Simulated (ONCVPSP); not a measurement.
# Pseudopotential generation for curium: ONCV, PBEsol

Do these settings give a usable potential? It is generated, then checked for transferability, scattering, ghosts and hardness.

Program: ONCVPSP 4.0.1. Reference atom: PBEsol, scalar-relativistic, spherical and spin-unpolarised. All values are calculated.

## Step 1: The design

The settings as typed:

- element: curium (Cm, Z = 96)
- type: optimised norm-conserving Vanderbilt (ONCV)
- frozen core: [Xe] 4f14 5d10
- valence charge: 18
- reference configuration: 5f7 6s2 6p6 6d1 7s2
- partial waves: 6s+7s: rc 1.85 bohr, ncon 4, nbas 7, qcut 5.3 1/bohr, 2 projectors; 6p: rc 2.65 bohr, ncon 3, nbas 7, qcut 6.1 1/bohr, 3 projectors, debl 0.7 Ha; 6d: rc 2.40 bohr, ncon 4, nbas 8, qcut 4.6 1/bohr, 1 projector; 5f: rc 1.40 bohr, ncon 5, nbas 9, qcut 13.3 1/bohr, 2 projectors, debl 2.7 Ha
- local potential: polynomial inside 1.25 bohr (lpopt 5, dvloc0 2 Ha)
- core correction: not asked for

## Step 2: The generation run

Contents of Cm.dat:

```
# ATOM AND REFERENCE CONFIGURATION
# atsym  z   nc   nv     iexc    psfile
  Cm 96.00   13    5  -116133      upf
#
#   n    l    f
    1    0    2.00
    2    0    2.00
    2    1    6.00
    3    0    2.00
    3    1    6.00
    3    2   10.00
    4    0    2.00
    4    1    6.00
    4    2   10.00
    4    3   14.00
    5    0    2.00
    5    1    6.00
    5    2   10.00
    5    3    7.00
    6    0    2.00
    6    1    6.00
    6    2    1.00
    7    0    2.00
#
# PSEUDOPOTENTIAL AND OPTIMIZATION
# lmax
    3
#
#   l,   rc,      ep,       ncon, nbas, qcut
    0    1.85    0.00    4    7    5.30
    1    2.65    0.00    3    7    6.10
    2    2.40    0.00    4    8    4.60
    3    1.40    0.00    5    9   13.30
#
# LOCAL POTENTIAL
# lloc, lpopt,  rc(5),   dvloc0
    4    5    1.25    2.00
#
# VANDERBILT-KLEINMAN-BYLANDER PROJECTORs
# l, nproj, debl
    0    2    1.10
    1    3    0.70
    2    1    2.20
    3    2    2.70
#
# MODEL CORE CHARGE
# icmod, fcfact, rcfact
    0    0.00    0.00
#
# LOG DERIVATIVE ANALYSIS
# epsh1, epsh2, depsh
   -4.00    5.00    0.02
#
# OUTPUT GRID
# rlmax, drl
    6.00    0.01
#
# TEST CONFIGURATIONS
# ncnf
    4
# nvcnf
#   n    l    f
    5
    5    3    7.00
    6    0    2.00
    6    1    6.00
    6    2    1.00
    7    0    1.00
#
    5
    5    3    7.00
    6    0    2.00
    6    1    6.00
    6    2    1.00
    7    0    0.00
#
    5
    5    3    7.00
    6    0    2.00
    6    1    6.00
    6    2    0.00
    7    0    0.00
#
    5
    5    3    7.00
    6    0    1.00
    6    1    6.00
    6    2    1.00
    7    0    2.00
#
```

Run with:

```bash
oncvpsp.x < Cm.dat > Cm.out
```

The output, Cm.out (without the consistency checks and plot data):

```text
ONCVPSP  (Optimized Norm-Conservinng Vanderbilt PSeudopotential)
scalar-relativistic version 4.0.1

#   n    l    f        energy (Ha)
    1    0    2.00    -4.7386389E+03
    2    0    2.00    -9.0082468E+02
    2    1    6.00    -7.3578305E+02
    3    0    2.00    -2.3064312E+02
    3    1    6.00    -1.8533992E+02
    3    2   10.00    -1.4882476E+02
    4    0    2.00    -6.0319173E+01
    4    1    6.00    -4.5560951E+01
    4    2   10.00    -3.1678579E+01
    4    3   14.00    -1.7284994E+01
    5    0    2.00    -1.3755407E+01
    5    1    6.00    -9.0914465E+00
    5    2   10.00    -4.4458757E+00
    5    3    7.00    -2.5019094E-01
    6    0    2.00    -2.0620076E+00
    6    1    6.00    -9.5460792E-01
    6    2    1.00    -7.4672933E-02
    7    0    2.00    -1.6750580E-01

Reference configufation results
  iterations    30
  all-electron total energy (Ha)   -3.12182394D+04

Begin loop to  construct optimized pseudo wave functions
and semi-local pseudopoentials for all angular momenta

Calculating optimized projector #   1

 for l=   0

    Fraction of norm inside rc  0.882316
    Optimizing pswf for qcut=   5.30 a_B^-1,  ecut=  14.06 Ha
    Residual kinetic energy error=  5.36D-04 Ha

    Energy error per electron        Cutoff
         Ha          eV             Ha
         0.01000     0.27211       10.49
         0.00100     0.02721       13.46
         0.00010     0.00272       32.12
         0.00001     0.00027       40.06

Calculating optimized projector #   2

 for l=   0

    Fraction of norm inside rc  0.045255
    Optimizing pswf for qcut=   5.30 a_B^-1,  ecut=  14.06 Ha
    Residual kinetic energy error=  2.15D-04 Ha

    Energy error per electron        Cutoff
         Ha          eV             Ha
         0.01000     0.27211        8.45
         0.00100     0.02721       12.07
         0.00010     0.00272       16.80
         0.00001     0.00027       37.38

WARNING wellstate: negative energy specified for n= 7 l=  1
WARNING scattering state with energy  0.25000000
WARNING will be used for the first projector

   Wellstate for l =  1  n =  7
     eigenvalue =   0.2500
     asymptotic potential =   0.7500
     half-point radius =  4.1728

   Wellstate for l =  1  n =  8
     eigenvalue =   0.9500
     asymptotic potential =   1.4500
     half-point radius =  5.1626

Calculating optimized projector #   1

 for l=   1

    Fraction of norm inside rc  0.940072
    Optimizing pswf for qcut=   6.10 a_B^-1,  ecut=  18.61 Ha
    Residual kinetic energy error=  2.40D-08 Ha

    Energy error per electron        Cutoff
         Ha          eV             Ha
         0.01000     0.27211        4.23
         0.00100     0.02721        8.49
         0.00010     0.00272       12.12
         0.00001     0.00027       14.32

Calculating optimized projector #   2

 for l=   1

    Fraction of norm inside rc  0.182136
    Optimizing pswf for qcut=   6.10 a_B^-1,  ecut=  18.61 Ha
    Residual kinetic energy error=  1.43D-08 Ha

    Energy error per electron        Cutoff
         Ha          eV             Ha
         0.01000     0.27211        3.97
         0.00100     0.02721        8.87
         0.00010     0.00272       12.51
         0.00001     0.00027       14.50

Calculating optimized projector #   3

 for l=   1

    Fraction of norm inside rc  0.182381
    Optimizing pswf for qcut=   6.10 a_B^-1,  ecut=  18.61 Ha
    Residual kinetic energy error=  8.95D-08 Ha

    Energy error per electron        Cutoff
         Ha          eV             Ha
         0.01000     0.27211        4.28
         0.00100     0.02721       10.17
         0.00010     0.00272       13.24
         0.00001     0.00027       15.48

Calculating optimized projector #   1

 for l=   2

    Fraction of norm inside rc  0.343006
    Optimizing pswf for qcut=   4.61 a_B^-1,  ecut=  10.61 Ha
    Residual kinetic energy error=  9.97D-06 Ha

    Energy error per electron        Cutoff
         Ha          eV             Ha
         0.01000     0.27211        3.98
         0.00100     0.02721        5.49
         0.00010     0.00272        6.85
         0.00001     0.00027       10.90

   Wellstate for l =  3  n =  7
     eigenvalue =   2.4498
     asymptotic potential =   2.9498
     half-point radius =  3.5424

Calculating optimized projector #   1

 for l=   3

    Fraction of norm inside rc  0.699491
    Optimizing pswf for qcut=  13.30 a_B^-1,  ecut=  88.49 Ha
    Residual kinetic energy error=  3.18D-07 Ha

    Energy error per electron        Cutoff
         Ha          eV             Ha
         0.01000     0.27211       53.10
         0.00100     0.02721       64.14
         0.00010     0.00272       73.04
         0.00001     0.00027       79.86

Calculating optimized projector #   2

 for l=   3

    Fraction of norm inside rc  0.067461
    Optimizing pswf for qcut=  13.30 a_B^-1,  ecut=  88.49 Ha
    Residual kinetic energy error=  1.14D-06 Ha

    Energy error per electron        Cutoff
         Ha          eV             Ha
         0.01000     0.27211       49.02
         0.00100     0.02721       62.36
         0.00010     0.00272       73.03
         0.00001     0.00027       81.26

Construct Vanderbilt / Kleinmman-Bylander projectors

B matrix Hermiticity error, ll=   0
   1   2    2.1691E-04

  Orthonormal projector coefficients  1.2813E+01  1.7923E+00

B matrix Hermiticity error, ll=   1
   1   2    1.4300E-04
   1   3   -2.0384E-04
   2   3    4.5721E-05

  Orthonormal projector coefficients  1.0045E+01  1.7637E+00  1.5310E-01

B matrix Hermiticity error, ll=   3
   1   2   -5.0565E-04

  Orthonormal projector coefficients -8.1213E+00 -2.3513E+00

Pseudoatom total energy  -96.014318

Diagnostic tests using Vanderbilt-Kleinman-Bylander pseudopotentials
  1 or more projectors used as specified by nproj input data

   l    rcore       rmatch      e in        delta e   norm test  slope test

   0   1.8560239   1.9123768  -2.0620076   0.0000062   1.0002396   1.0002452
   0   1.8560239   1.9123768  -0.1675058   0.0000037   1.0000514   1.0000424

   1   2.6574335   2.7381190  -0.9546079  -0.0000006   1.0001154   1.0001142
   1   2.6574335   2.7381190   0.2500000   0.0000103   1.0001642   1.0001642
   1   2.6574335   2.7381190   0.9500000   0.0000158   1.0001654   1.0001654

   2   2.4004725   2.4733561  -0.0746729   0.0000010   1.0000029   1.0000057

   3   1.4011301   1.4436715  -0.2501909   0.0000015   1.0002156   1.0001945
   3   1.4011301   1.4436715   2.4498091   0.0000305   1.0005737   1.0005737

 Testing for bound ghosts
   n   l    E NL Schr. Eq   E Basis Diag.   E Cutoff

       0                       -2.743322     55.09  WARNING - GHOST(-)
   1   0       -2.062001       -2.061997     55.09
   2   0       -0.167502       -0.105727     55.09

   2   1       -0.954609       -0.954604     43.14

   3   2       -0.074672       -0.067521     44.61

   4   3       -0.250189       -0.247129    251.42

 Testing for highly-localized positive-energy ghosts
       l    <radius>/rc     E Basis Diag.   E Cutoff

       1        0.309661        4.338795     43.14  WARNING - GHOST(+)

Test configuration 0

   n   l     f        eae           eps        diff
   1   0  2.0000-4738.63887211
   2   0  2.0000 -900.82468388
   2   1  6.0000 -735.78305226
   3   0  2.0000 -230.64311830
   3   1  6.0000 -185.33992419
   3   2 10.0000 -148.82475548
   4   0  2.0000  -60.31917349
   4   1  6.0000  -45.56095075
   4   2 10.0000  -31.67857939
   4   3 14.0000  -17.28499420
   5   0  2.0000  -13.75540701
   5   1  6.0000   -9.09144653
   5   2 10.0000   -4.44587573
   5   3  7.0000   -0.25019094   -0.25018944    1.50D-06
   6   0  2.0000   -2.06200765   -2.06200148    6.16D-06
   6   1  6.0000   -0.95460792   -0.95460856   -6.37D-07
   6   2  1.0000   -0.07467293   -0.07467198    9.54D-07
   7   0  2.0000   -0.16750580   -0.16750207    3.73D-06

    Total energies and differences
      AE_ref= -3.12182394D+04  AE_tst= -3.12182394D+04  dif=  0.00D+00
      PS_ref= -9.60143178D+01  PS_tst= -9.60143178D+01  dif= -9.81D-13
      PSP excitation error=  9.81D-13

Test configuration 1

   n   l     f        eae           eps        diff
   1   0  2.0000-4738.87672024
   2   0  2.0000 -901.06152345
   2   1  6.0000 -736.01989973
   3   0  2.0000 -230.87962142
   3   1  6.0000 -185.57642766
   3   2 10.0000 -149.06123075
   4   0  2.0000  -60.55577193
   4   1  6.0000  -45.79755183
   4   2 10.0000  -31.91516258
   4   3 14.0000  -17.52154223
   5   0  2.0000  -13.99195052
   5   1  6.0000   -9.32802733
   5   2 10.0000   -4.68248798
   5   3  7.0000   -0.48667516   -0.48683017   -1.55D-04
   6   0  2.0000   -2.29928452   -2.29926175    2.28D-05
   6   1  6.0000   -1.19158165   -1.19140677    1.75D-04
   6   2  1.0000   -0.28912143   -0.28903385    8.76D-05
   7   0  1.0000   -0.36441904   -0.36440852    1.05D-05

    Total energies and differences
      AE_ref= -3.12182394D+04  AE_tst= -3.12179756D+04  dif=  2.64D-01
      PS_ref= -9.60143178D+01  PS_tst= -9.57503532D+01  dif=  2.64D-01
      PSP excitation error= -1.52D-04

Test configuration 2

   n   l     f        eae           eps        diff
   1   0  2.0000-4739.15247856
   2   0  2.0000 -901.33580099
   2   1  6.0000 -736.29419007
   3   0  2.0000 -231.15318463
   3   1  6.0000 -185.84998750
   3   2 10.0000 -149.33477541
   4   0  2.0000  -60.82945318
   4   1  6.0000  -46.07123568
   4   2 10.0000  -32.18882011
   4   3 14.0000  -17.79512761
   5   0  2.0000  -14.26549232
   5   1  6.0000   -9.60163690
   5   2 10.0000   -4.95619547
   5   3  7.0000   -0.75972138   -0.75993582   -2.14D-04
   6   0  2.0000   -2.57384479   -2.57369088    1.54D-04
   6   1  6.0000   -1.46419433   -1.46371249    4.82D-04
   6   2  1.0000   -0.53293382   -0.53272745    2.06D-04

    Total energies and differences
      AE_ref= -3.12182394D+04  AE_tst= -3.12175049D+04  dif=  7.34D-01
      PS_ref= -9.60143178D+01  PS_tst= -9.52794791D+01  dif=  7.35D-01
      PSP excitation error= -3.82D-04

Test configuration 3

psatom: WARNING lschvkbb convergence error n,l,iter=   3   2   3
ea(ii),et,emin,emax -7.467198E-02 -8.213918E-02 -8.213918E-02 -8.213918E-02
run_config: WARNING for fully non-local PS atom, stg. 1
 WARNING no output for configuration 4

Test configuration 4

   n   l     f        eae           eps        diff
   1   0  2.0000-4739.09998866
   2   0  2.0000 -901.27424967
   2   1  6.0000 -736.23277169
   3   0  2.0000 -231.08543844
   3   1  6.0000 -185.78220118
   3   2 10.0000 -149.26709198
   4   0  2.0000  -60.76225603
   4   1  6.0000  -46.00403585
   4   2 10.0000  -32.12143959
   4   3 14.0000  -17.72712270
   5   0  2.0000  -14.19614892
   5   1  6.0000   -9.53212692
   5   2 10.0000   -4.88466004
   5   3  7.0000   -0.66514956   -0.66515826   -8.70D-06
   6   0  1.0000   -2.47003730   -2.46940758    6.30D-04
   6   1  6.0000   -1.33310313   -1.33390036   -7.97D-04
   6   2  1.0000   -0.36731730   -0.36666298    6.54D-04
   7   0  2.0000   -0.41277724   -0.41267504    1.02D-04

    Total energies and differences
      AE_ref= -3.12182394D+04  AE_tst= -3.12159821D+04  dif=  2.26D+00
      PS_ref= -9.60143178D+01  PS_tst= -9.37548683D+01  dif=  2.26D+00
      PSP excitation error= -2.19D-03
```

Run time: 9.8 s. Hardware: 1 thread of Intel Xeon Platinum 8259CL at 2.50GHz, shared host.

The projector energies used in the p channel were -0.955, 0.250, 0.950 Ha; the program set a typed value aside.

All-electron and pseudo partial waves u(r) = r·R(r), from the program's wave files:

| r (bohr) | 6s AE | 6s PS |
| --- | --- | --- |
| 0.132 | -0.1606 | 0.0432 |
| 0.265 | 0.3493 | 0.1092 |
| 0.398 | -0.3553 | 0.2110 |
| 0.530 | -0.5706 | 0.3475 |
| 0.663 | -0.2048 | 0.5086 |
| 0.795 | 0.3089 | 0.6726 |
| 0.928 | 0.7209 | 0.8204 |
| 1.060 | 0.9580 | 0.9297 |
| 1.193 | 1.0461 | 0.9876 |
| 1.325 | 1.0291 | 0.9865 |
| 1.458 | 0.9497 | 0.9308 |
| 1.590 | 0.8408 | 0.8360 |
| 1.723 | 0.7217 | 0.7212 |
| 1.855 | 0.6069 | 0.6068 |
| 1.988 | 0.5014 | 0.5013 |
| 2.120 | 0.4096 | 0.4095 |
| 2.252 | 0.3313 | 0.3313 |
| 2.385 | 0.2655 | 0.2654 |
| 2.518 | 0.2114 | 0.2114 |
| 2.650 | 0.1678 | 0.1678 |
| 2.782 | 0.1326 | 0.1326 |
| 2.915 | 0.1043 | 0.1043 |
| 3.048 | 0.0818 | 0.0817 |
| 3.180 | 0.0641 | 0.0641 |
| 3.312 | 0.0501 | 0.0501 |
| 3.445 | 0.0390 | 0.0390 |

## Step 3: Transferability, from the output's test configurations

1 test gave no usable energy difference (5f7 6s2 6p6 6d0 7s0).

Energies count from the reference configuration 5f7 6s2 6p6 6d1 7s2; the error is all-electron less pseudo.

```csv
valence configuration,charge,ΔE all-electron (eV),error AE − PS (meV)
5f7 6s2 6p6 6d1 7s1,+1,7.179,-4.1
5f7 6s2 6p6 6d1 7s0,+2,19.986,-10
5f7 6s1 6p6 6d1 7s2,+1,61.423,-60
```

## Step 4: Logarithmic derivatives

Taken from the files of the generation run. The phase is arctan(r·R′/R) of the radial function R, unwrapped, with energies in Ha. A pole is an energy at which the radial function vanishes at the test radius. The pseudo phase is shifted by a multiple of π to meet the all-electron one at the reference energy. Levels narrower than the energy grid can be missing from the poles. The last column is the largest difference on the grid between −0.5 and +0.5 Ha.

```tsv
channel	radius (bohr)	reference (Ha)	poles AE	poles PS	window around the reference with phases within 0.05 rad (Ha)	largest difference near zero (rad)
s	1.88	-0.17	-1.34	-2.75, -1.34	above -2.7	0.000
p	2.69	-0.95	-0.77, 2.88	-0.77, 2.87, 4.34	below 4.2	0.000
d	2.43	-0.07	1.01	0.87, 2.11	below 1.0	0.008
f	1.42	-0.25	1.13	1.13	the whole range	0.000
```

Phases (rad) along the scan:

| E (Ha) | d AE | d PS | s AE | s PS |
| --- | --- | --- | --- | --- |
| -3.98 | 1.394 | 1.392 | 1.169 | 4.310 |
| -3.50 | 1.377 | 1.376 | 1.028 | 4.169 |
| -3.02 | 1.357 | 1.355 | 0.629 | 3.768 |
| -2.54 | 1.329 | 1.327 | -0.618 | -0.617 |
| -2.06 | 1.288 | 1.286 | -1.304 | -1.304 |
| -1.58 | 1.221 | 1.218 | -1.512 | -1.512 |
| -1.10 | 1.083 | 1.078 | -1.617 | -1.617 |
| -0.62 | 0.657 | 0.648 | -1.692 | -1.692 |
| -0.14 | -0.730 | -0.730 | -1.762 | -1.762 |
| 0.34 | -1.339 | -1.345 | -1.844 | -1.844 |
| 0.82 | -1.524 | -1.553 | -1.962 | -1.962 |
| 1.30 | -1.632 | -1.818 | -2.173 | -2.173 |
| 1.78 | -1.736 | -4.559 | -2.643 | -2.644 |
| 2.26 | -1.905 | -4.750 | -3.502 | -3.506 |
| 2.74 | -2.459 | -4.859 | -4.078 | -4.082 |
| 3.22 | -3.963 | -5.030 | -4.326 | -4.329 |
| 3.70 | -4.406 | -5.655 | -4.451 | -4.454 |
| 4.18 | -4.543 | -7.213 | -4.525 | -4.529 |
| 4.66 | -4.611 | -7.583 | -4.576 | -4.580 |

## Step 5: Plane-wave cutoff and ghosts

Read off the output, the cutoffs (Ha) at which the residual kinetic energy of the hardest occupied pseudo-wave falls to 1 and 0.1 mHa per electron: 64 Ha and 73 Ha.

The program's own ghost test: GHOST(-) flagged for s at -74.6 eV; GHOST(+) flagged for p at 118.1 eV.

Cutoff (Ha) at which the first wave of each channel reaches a given error (Ha per electron):

| error | s | p | d | f |
| --- | --- | --- | --- | --- |
| 1.0e-02 | 10.5 | 4.2 | 4.0 | 53.1 |
| 3.2e-03 | 11.8 | 5.3 | 4.8 | 58.9 |
| 1.0e-03 | 13.5 | 8.5 | 5.5 | 64.1 |
| 3.2e-04 | 18.5 | 10.6 | 6.2 | 68.6 |
| 1.0e-04 | 32.1 | 12.1 | 6.8 | 73.0 |
| 3.2e-05 | 36.1 | 13.3 | 7.6 | 76.6 |
| 1.0e-05 | 40.1 | 14.3 | 10.9 | 79.9 |

## Step 6: Outcome

```
                                                quantity                                               value
  cutoffs for 1 and 0.1 mHa per electron, occupied waves                                     64 Ha and 73 Ha
                                            bound ghosts                                      s at -74.65 eV
                                          GHOST(+) flags                                         p at 118 eV
                            largest test error (AE − PS)  -60 meV, for 5f7 6s1 6p6 6d1 7s2 (1 test unsolved)
largest phase difference near zero energy, channels read                                           0.008 rad
                 projector energies reset by the program                          p: -0.955, 0.250, 0.950 Ha
```

In words: A bound ghost (s) makes it unfit for use: electrons can fall into a state that the atom doesn't have. By total energies transferability is fair where solved: the largest error is 60 meV on 61.4 eV, for 5f7 6s1 6p6 6d1 7s2. That test lies far up in energy; among those under 40 eV, nearer to bonding, the largest error is 10 meV. Of the tests 1 gave no usable energy difference, which is a warning in itself. The potential is hard: the looser tolerance needs 64 Ha. At the looser tolerance the 5f wave is the slowest; 6s needs 13 Ha. Near zero energy the phases of the channels with partial waves agree within 0.008 rad. The pseudo curves have a pole with no partner nearby in the atom's: s at -2.75 Ha. The program also flags highly localised states, GHOST(+) (p).
